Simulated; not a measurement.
# Na: structure types compared, part 2 of 2

2 trial structures of Na are relaxed, then compared.

DFT PBEsol, scalar-relativistic, plane waves, PAW.

## (5) Candidate B: beta-tin type (I4_1/amd, No. 141)

It takes space group I4_1/amd (No. 141, tetragonal). Conventional cell: a = 6.527 Å, b = 6.527 Å, c = 3.560 Å, α = 90.00°, β = 90.00°, γ = 90.00°. Na (site symmetry -4m2) is surrounded by 6 Na at 3.38 to 3.56 Å.

```cif
data_structure
_symmetry_space_group_name_H-M 'P 1'
_symmetry_Int_Tables_number 1
_cell_length_a 4.9466
_cell_length_b 4.9466
_cell_length_c 4.9466
_cell_angle_alpha 97.442
_cell_angle_beta 97.442
_cell_angle_gamma 137.813
_cell_volume 75.84
loop_
_atom_site_label
_atom_site_type_symbol
_atom_site_fract_x
_atom_site_fract_y
_atom_site_fract_z
_atom_site_occupancy
Na1 Na 0.00000 0.00000 0.00000 1
Na2 Na 0.75000 0.25000 0.50000 1
```

## (6) Quick check of gap, pressure and forces (candidate B)

input.yaml

```yaml
crystal:
  lattice:
    - [-3.2633941077, 3.2633941077, 1.7802417262]
    - [3.2633941077, -3.2633941077, 1.7802417262]
    - [3.2633941077, 3.2633941077, -1.7802417262]
  atoms:
    - { symbol: Na, position: [0.0, 0.0, 0.0] }
    - { symbol: Na, position: [0.75, 0.25, 0.5] }
basis:
  ecutwfc: 420
kpoints:
  mp_grid: { grid: [6, 6, 6] }
hamiltonian:
  xc: pbesol
scf:
  occupations: { method: gaussian, width: 0.1 }
  lower_state_search: "off"
output:
  forces: true
  stress: true
  eigenvalues: true
```

What it wrote, cut to the lines that bear on the results:

```text
[...]
SCF converged after 6 iterations
Free energy (F): -2951.569056 eV
[...]
E sigma→0 (E₀):  -2951.564949 eV
Entropy (-TS):   -0.008213 eV (-4.106 meV/atom)
Fermi energy:    1.620766 eV
[...]
--- Forces (eV/Å), atoms counted from 1 ---
  atom   1  Na    -0.00000000    -0.00000000     0.00000000
  atom   2  Na     0.00000000     0.00000000    -0.00000000
[...]
--- Stress (GPa, compression-positive) ---
        0.136560      -0.000000      -0.000000
       -0.000000       0.136560       0.000000
       -0.000000       0.000000      -0.308956
  P = ⅓ Tr σ = -0.0119 GPa (-0.119 kbar)
--- Band table (eV; the first three rows and the last of 30) ---
  k-point 0: bands = ["-51.2237", "-51.2185", "-23.3285", "-23.3285", "-23.2873", "-23.2866", "-23.2856", "-23.2856", "-1.5964", "5.0810", "5.0810", "5.1248", "6.1951"]
[...]
```

It took 0.82 s on 1 thread of an x86-64 CPU, shared host; peak memory 0.37 GiB.

The probe gives pressure 0.0 GPa, largest force 0.00 eV/Å, gap on this mesh none (metal). The gap decides the next run's mesh: 18×18×18 points.

## (7) Full relaxation (candidate B)

input.yaml: that of step 6 with these lines changed.

```diff
@@ -11,3 +11,3 @@
 kpoints:
-  mp_grid: { grid: [6, 6, 6] }
+  mp_grid: { grid: [18, 18, 18] }
 hamiltonian:
@@ -16,3 +16,2 @@
   occupations: { method: gaussian, width: 0.1 }
-  lower_state_search: "off"
 output:
@@ -21 +20,6 @@
   eigenvalues: true
+relax:
+  adjacent_minimum: "off"
+  f_tol: 0.01
+  max_steps: 80
+  cell: { stress_tol: 0.05 }
```

What it wrote:

```text
Warning: RAYON_NUM_THREADS=1 ignored (pool sized by the plan → 1); use --threads N
Engine: dft, x86_64-unknown-linux-gnu
Pseudopotentials: kind: paw
Pseudopotential: Na, paw, valence charge 9, recommended cutoff 420 eV (normal), Na.paw
Functional definition: PBEsol
  exchange = pbesol_x
  correlation = pbesol_c
Crystal: 2 atoms, lattice volume = 75.836 Å³
Basis set: ecut = 420 eV, 1469 PW (Γ), exchange–correlation on 72×72×72 points (8 copies of the dense FFT grid, shifted against one another)
Bands: 13, of which v1, the nominal top of the filled ones, is band 9 counted from 1 (8 counted from 0)
Symmetry: 16 space group operations
Space group: I41/amd (ITA 141), of the structure as read, at distance tolerance 4.2e-5 Å
k-points: 480 of 5832
Non-local potential: Na, projectors of the file, l = 0: 3, l = 1: 2, l = 2: 1
PAW form: soft (Blöchl's): semilocal exchange-correlation on the pseudo side does not see the compensation charge
PAW frozen core: Na, regenerated for the run's functional, and the local potential with it (the file was generated under x = pbe(κ = 0.804, μ = 0.2195149727645171), c = pbe(β = 0.06672455060314922))
PAW one-centre angular grid: Na, 110 points (default); XC on 64 Gauss nodes
Initial density: superposition of atomic densities (neutral atoms: chi_scale 0, normalization atom), corrected by the library's trained network
Initial wavefunctions: pseudopotential atomic-orbital guess
Functional: x = pbesol(κ = 0.804, μ = 0.12345679012345678), c = pbesol(β = 0.046)
SCF iter   1: F=—  HF=-2951.594259 eV  |F-HF|=—  |Δ(HF+E_count)|=         —  Δρ=1.66e-3  dr2=1.05e-3  ethr=1.77e-3  ⟨swp⟩=4.1  Hψ=31470  notcnv=0
preconditioner: auto → Kerker (q_TF=auto, 2.147 Å⁻¹)  [metal: Δε(μ)=0.002 eV  Ē_g=4.604 eV  σ=0.100 eV  W_gap=0.01  n_scr=16 (ndim 8)  ℏωp=6.0 eV  f_vac=0.000  D(μ)=0.96/eV (n_scr^D=4)]
SCF iter   2: F=—  HF=-2951.592725 eV  |F-HF|=—  |Δ(HF+E_count)|=   1.53e-3  Δρ=6.24e-4  dr2=2.19e-4  ethr=5.83e-6  ⟨swp⟩=2.8  Hψ=14185  notcnv=0
SCF iter   3: F=—  HF=-2951.592671 eV  |F-HF|=—  |Δ(HF+E_count)|=   5.48e-5  Δρ=1.79e-4  dr2=2.37e-5  ethr=1.22e-6  ⟨swp⟩=2.0  Hψ=9982  notcnv=0
SCF iter   4: F=—  HF=-2951.592684 eV  |F-HF|=—  |Δ(HF+E_count)|=   1.37e-5  Δρ=2.18e-4  dr2=1.49e-5  ethr=1.32e-7  ⟨swp⟩=2.0  Hψ=10531  notcnv=0
SCF iter   5: F=—  HF=-2951.592670 eV  |F-HF|=—  |Δ(HF+E_count)|=   1.39e-5  Δρ=4.66e-5  dr2=7.10e-7  ethr=8.30e-8  ⟨swp⟩=2.0  Hψ=10041  notcnv=0
SCF iter   6: F=-2951.592670 eV  HF=-2951.592670 eV  |F-HF|=1.32e-8  |Δ(HF+E_count)|=   4.67e-7  Δρ=7.80e-6  dr2=3.50e-8  ethr=5.56e-10  ⟨swp⟩=3.1  Hψ=23544  notcnv=0
SCF 1 converged in 6 iterations: F = -2951.592670 eV  dr2 = 3.50e-8
relax step   1: F+E_penalty+E_count = -2951.59266992 eV  Δ(F+E_penalty+E_count) = +0.000e0 eV  max|allowed force component| = 1.355e-19 eV/Å  Δτ_max = 0.0000 Å  P = -0.050 GPa  Ω = 75.836 Å³  (6 SCF iters, dr2 threshold 1.00e-7 eV, accepted)
Crystal: 2 atoms, lattice volume = 75.732 Å³
Initial density: handed on by an earlier stage of this run
Initial wavefunctions: those handed on with the density
iter 1 solved again at ethr=2.35e-9 eV; its pass at ethr=3.10e-3 eV (dr2=4.24e-7 eV) is discarded
SCF iter   1: F=—  HF=-2951.592727 eV  |F-HF|=—  |Δ(HF+E_count)|=         —  Δρ=9.60e-6  dr2=1.37e-7  ethr=2.35e-9  ⟨swp⟩=3.1  Hψ=46608  notcnv=0
preconditioner: auto → Kerker (q_TF=auto, 2.147 Å⁻¹)  [metal: Δε(μ)=0.006 eV  Ē_g=4.606 eV  σ=0.100 eV  W_gap=0.03  n_scr=16 (ndim 8)  ℏωp=6.0 eV  f_vac=0.000  D(μ)=0.97/eV (n_scr^D=4)]
SCF iter   2: F=—  HF=-2951.592728 eV  |F-HF|=—  |Δ(HF+E_count)|=   1.71e-6  Δρ=6.95e-6  dr2=8.18e-8  ethr=7.59e-10  ⟨swp⟩=1.0  Hψ=6240  notcnv=0
SCF iter   3: F=-2951.592728 eV  HF=-2951.592728 eV  |F-HF|=4.02e-10  |Δ(HF+E_count)|=   1.08e-8  Δρ=1.95e-6  dr2=3.27e-9  ethr=1.76e-10  ⟨swp⟩=2.8  Hψ=19232  notcnv=0
SCF 2 converged in 3 iterations: F = -2951.592728 eV  dr2 = 3.27e-9
relax step   2: F+E_penalty+E_count = -2951.59272837 eV  Δ(F+E_penalty+E_count) = -5.846e-5 eV  max|allowed force component| = 1.084e-19 eV/Å  Δτ_max = 0.0000 Å  P = -0.040 GPa  Ω = 75.732 Å³  energy of the carried Pulay correction = +6.426e-7 eV  (3 SCF iters, dr2 threshold 3.18e-8 eV, accepted)
Crystal: 2 atoms, lattice volume = 75.281 Å³
iter 1 solved again at ethr=4.30e-8 eV; its pass at ethr=3.10e-3 eV (dr2=7.74e-6 eV) is discarded
SCF iter   1: F=—  HF=-2951.592844 eV  |F-HF|=—  |Δ(HF+E_count)|=         —  Δρ=3.47e-5  dr2=1.58e-6  ethr=4.30e-8  ⟨swp⟩=3.2  Hψ=46828  notcnv=0
preconditioner: auto → Kerker (q_TF=auto, 2.149 Å⁻¹)  [metal: Δε(μ)=0.017 eV  Ē_g=4.623 eV  σ=0.100 eV  W_gap=0.09  n_scr=16 (ndim 8)  ℏωp=6.1 eV  f_vac=0.000  D(μ)=0.97/eV (n_scr^D=4)]
SCF iter   2: F=—  HF=-2951.592846 eV  |F-HF|=—  |Δ(HF+E_count)|=   1.46e-6  Δρ=2.22e-5  dr2=7.80e-7  ethr=8.76e-9  ⟨swp⟩=1.0  Hψ=6284  notcnv=0
SCF iter   3: F=—  HF=-2951.592846 eV  |F-HF|=—  |Δ(HF+E_count)|=   1.88e-7  Δρ=7.21e-6  dr2=8.13e-8  ethr=4.33e-9  ⟨swp⟩=1.0  Hψ=6240  notcnv=0
SCF iter   4: F=-2951.592846 eV  HF=-2951.592846 eV  |F-HF|=4.91e-10  |Δ(HF+E_count)|=   1.48e-8  Δρ=2.41e-6  dr2=4.74e-9  ethr=1.18e-10  ⟨swp⟩=4.1  Hψ=21468  notcnv=0
SCF 3 converged in 4 iterations: F = -2951.592846 eV  dr2 = 4.74e-9
relax step   3: F+E_penalty+E_count = -2951.59284570 eV  Δ(F+E_penalty+E_count) = -1.173e-4 eV  max|allowed force component| = 2.982e-19 eV/Å  Δτ_max = 0.0000 Å  P = +0.003 GPa  Ω = 75.281 Å³  energy of the carried Pulay correction = +3.429e-6 eV  (4 SCF iters, dr2 threshold 2.13e-8 eV, accepted)
Initial wavefunctions: pseudopotential atomic-orbital guess (no wavefunctions were taken with the density)
iter 1 solved again at ethr=7.33e-8 eV; its pass at ethr=3.10e-3 eV (dr2=1.32e-5 eV) is discarded
SCF iter   1: F=—  HF=-2951.592841 eV  |F-HF|=—  |Δ(HF+E_count)|=         —  Δρ=2.28e-6  dr2=4.55e-9  ethr=7.33e-8  ⟨swp⟩=3.3  Hψ=47688  notcnv=0
SCF iter   2: F=—  HF=-2951.592842 eV  |F-HF|=—  |Δ(HF+E_count)|=   1.68e-6  Δρ=1.67e-6  dr2=2.56e-9  ethr=2.53e-11  ⟨swp⟩=2.3  Hψ=10410  notcnv=0
SCF iter   3: F=—  HF=-2951.592842 eV  |F-HF|=—  |Δ(HF+E_count)|=  6.82e-10  Δρ=1.37e-6  dr2=6.51e-10  ethr=1.42e-11  ⟨swp⟩=2.0  Hψ=9720  notcnv=0
SCF iter   4: F=—  HF=-2951.592842 eV  |F-HF|=—  |Δ(HF+E_count)|=  3.12e-10  Δρ=7.60e-7  dr2=2.53e-10  ethr=3.62e-12  ⟨swp⟩=2.0  Hψ=10080  notcnv=0
SCF iter   5: F=—  HF=-2951.592842 eV  |F-HF|=—  |Δ(HF+E_count)|=  7.64e-11  Δρ=9.19e-7  dr2=2.28e-10  ethr=1.41e-12  ⟨swp⟩=2.0  Hψ=10575  notcnv=0
SCF iter   6: F=—  HF=-2951.592842 eV  |F-HF|=—  |Δ(HF+E_count)|=  1.46e-10  Δρ=4.60e-7  dr2=5.87e-11  ethr=1.27e-12  ⟨swp⟩=2.8  Hψ=9785  notcnv=0
SCF iter   7: F=-2951.592842 eV  HF=-2951.592842 eV  |F-HF|=7.73e-12  |Δ(HF+E_count)|=  4.50e-11  Δρ=1.29e-7  dr2=4.69e-12  ethr=1.00e-12  ⟨swp⟩=3.8  Hψ=26939  notcnv=0
SCF 4 converged in 7 iterations: F = -2951.592842 eV  dr2 = 4.69e-12
relax step   4: F+E_penalty+E_count = -2951.59284222 eV  Δ(F+E_penalty+E_count) = +3.482e-6 eV  max|allowed force component| = 1.355e-19 eV/Å  Δτ_max = 0.0000 Å  P = +0.003 GPa  Ω = 75.281 Å³  stress off target by 3.50e-3 GPa  SCF on the basis re-selected at this cell (its energy is not comparable with the rows above)  (7 SCF iters)
basis re-selected at this cell: Δ(F+E_penalty+E_count) = +3.482e-6 eV, ΔP = +0.000 GPa vs the last step (what re-selecting the basis moved, of the pressure what is left beyond the Pulay correction that the steps carried, after the strain that the cell walked since its last selection, with what the two solves' SCF thresholds leave and, on support functions, any second-order correction that the steps lacked; it is no measure of the basis error at this ecutwfc). This SCF's stress stands 3.50e-3 GPa from its target on what of the cell is left free (relax.cell.stress_tol is 5.00e-2 GPa) and its largest allowed force component is 1.36e-19 eV/Å (relax.f_tol is 1.00e-2 eV/Å): within both
SCF converged after 7 iterations
Free energy (F): -2951.592842 eV
Harris-Foulkes:  -2951.592842 eV  (|F-HF|=7.73e-12)
Internal energy: -2951.587989 eV  (E = F + TS)
E sigma→0 (E₀):  -2951.590416 eV
Entropy (-TS):   -0.004853 eV (-2.426 meV/atom)
Fermi energy:    1.667676 eV
--- Per-component energies (eV) ---
  E_band       = -483.202152
  E_kinetic    = 240.296487
  E_local      = -2913.814398  (includes V_loc(G=0)·N_el)
  E_nonlocal   = 231.742815
  E_hartree    = 1066.985669
  E_xc         = -75.234802
  E_vxc        = -97.243336  (∫ρ·V_xc dr)
  E_paw        = -506.912292  (= ΣΔE_a)
  E_vpaw       = -78.154889  (= ΣTr[D̂ρ^β])
  E_aug_tail   = -0.000051  (compensation charges beyond the density's cutoff)
  E_ewald      = -994.760806
  E_core_change = 0.109388  (= ΣΔE_core)
  E_smearing   = -0.004853  (= −TS)
  E_closure    = -0.000000  (closes the sum)
  Σ components = -2951.592842   (vs F -2951.592842, Δ=0.00e0)
--- Forces (eV/Å), atoms counted from 1 ---
  atom   1  Na    -0.00000000     0.00000000     0.00000000
  atom   2  Na     0.00000000     0.00000000    -0.00000000
  max |Σ_I F_I| component: 7.05e-19 eV/Å
--- Stress (GPa, compression-positive) ---
        0.003497      -0.000000      -0.000000
       -0.000000       0.003497      -0.000000
       -0.000000       0.000000       0.001339
  P = ⅓ Tr σ = 0.0028 GPa (0.028 kbar)
--- Band table (eV; the first three rows and the last of 480) ---
  k-point 0: bands = ["-51.1886", "-51.1834", "-23.2938", "-23.2938", "-23.2516", "-23.2509", "-23.2503", "-23.2503", "-1.5811", "5.1019", "5.1019", "5.1440", "6.2236"]
  k-point 1: bands = ["-51.1886", "-51.1834", "-23.2935", "-23.2935", "-23.2526", "-23.2509", "-23.2507", "-23.2496", "-1.5585", "4.5291", "5.1210", "5.5173", "6.4782"]
  k-point 2: bands = ["-51.1884", "-51.1835", "-23.2926", "-23.2926", "-23.2543", "-23.2518", "-23.2508", "-23.2488", "-1.4910", "3.8924", "5.1784", "5.7008", "7.0959"]
  k-point 479: bands = ["-51.1860", "-51.1860", "-23.3007", "-23.3007", "-23.2514", "-23.2514", "-23.2456", "-23.2456", "1.8243", "1.8243", "2.1126", "2.1126", "9.9695"]
--- Relaxed structure (3 steps of the walk, 3 accepted, 1 SCFs on fresh bases) ---
  F+E_penalty+E_count = -2951.59284222 eV   max|allowed force component| = 1.355e-19 eV/Å   (the final SCF, on the basis selected at the relaxed cell)
  cell:  # Å, volume = 75.2808 Å³
    - [-3.261795112672914, 3.261795112672914, 1.7689305027087008]
    - [3.261795112672914, -3.261795112672914, 1.7689305027087008]
    - [3.261795112672914, 3.261795112672914, -1.7689305027087008]
  atoms:
    - { symbol: Na, position: [1.505943557308371e-35, 1.4137308046100474e-35, -4.610637634916165e-36] }
    - { symbol: Na, position: [0.75, 0.25, 0.49999999999999994] }
```

It took 37 s on 1 thread of an x86-64 CPU, shared host; peak memory 0.77 GiB.

The steps of the relaxation:

| step | energy from step 1 (eV/cell) | largest force component (eV/Å) | pressure (GPa) | volume (Å³) |
| --- | --- | --- | --- | --- |
| 1 | 0.0000 | 0.0000 | -0.05 | 75.84 |
| 2 | -0.0001 | 0.0000 | -0.04 | 75.73 |
| 3 | -0.0002 | 0.0000 | 0.00 | 75.28 |
| 4 | -0.0002 | 0.0000 | 0.00 | 75.28 |

Step 1 is the start. Step 4 repeats the geometry before it on a plane-wave basis chosen anew for that cell, so its energy need not be comparable with the rows above.

Lengths and angles in the start's conventional setting:

|  | before | after | change |
| --- | --- | --- | --- |
| a (Å) | 6.527 | 6.524 | 0.0 % |
| b (Å) | 6.527 | 6.524 | 0.0 % |
| c (Å) | 3.560 | 3.538 | -0.6 % |
| volume (Å³/atom) | 37.92 | 37.64 | -0.7 % |
| shortest distance (Å) | 3.383 | 3.380 | -0.1 % |
| space group (0.01 Å) | I4_1/amd | I4_1/amd | same |

Forces and stress were held to the start's 16 operations: a distortion of lower symmetry was not tested.

## (8) Ranking

The summary covers parts 1 to 2. Changes of volume or cell count from the first structure of part 1.

```
candidate                                   start  space group at the end  atoms  volume (Å³/atom)  energy above the lowest (meV/atom)  gap on the mesh (eV)
        A  grey arsenic (A7) type (R-3m, No. 166)                   Fm-3m      1             36.41                                 0.0                  0.00
        B       beta-tin type (I4_1/amd, No. 141)                I4_1/amd      2             37.64                                74.2                  0.00
```

What this shows: The lowest is A, in Fm-3m; B follows 74 meV/atom higher. The ranking holds among these candidates alone. Candidate A ended in another space group than at the start: R-3m to Fm-3m.
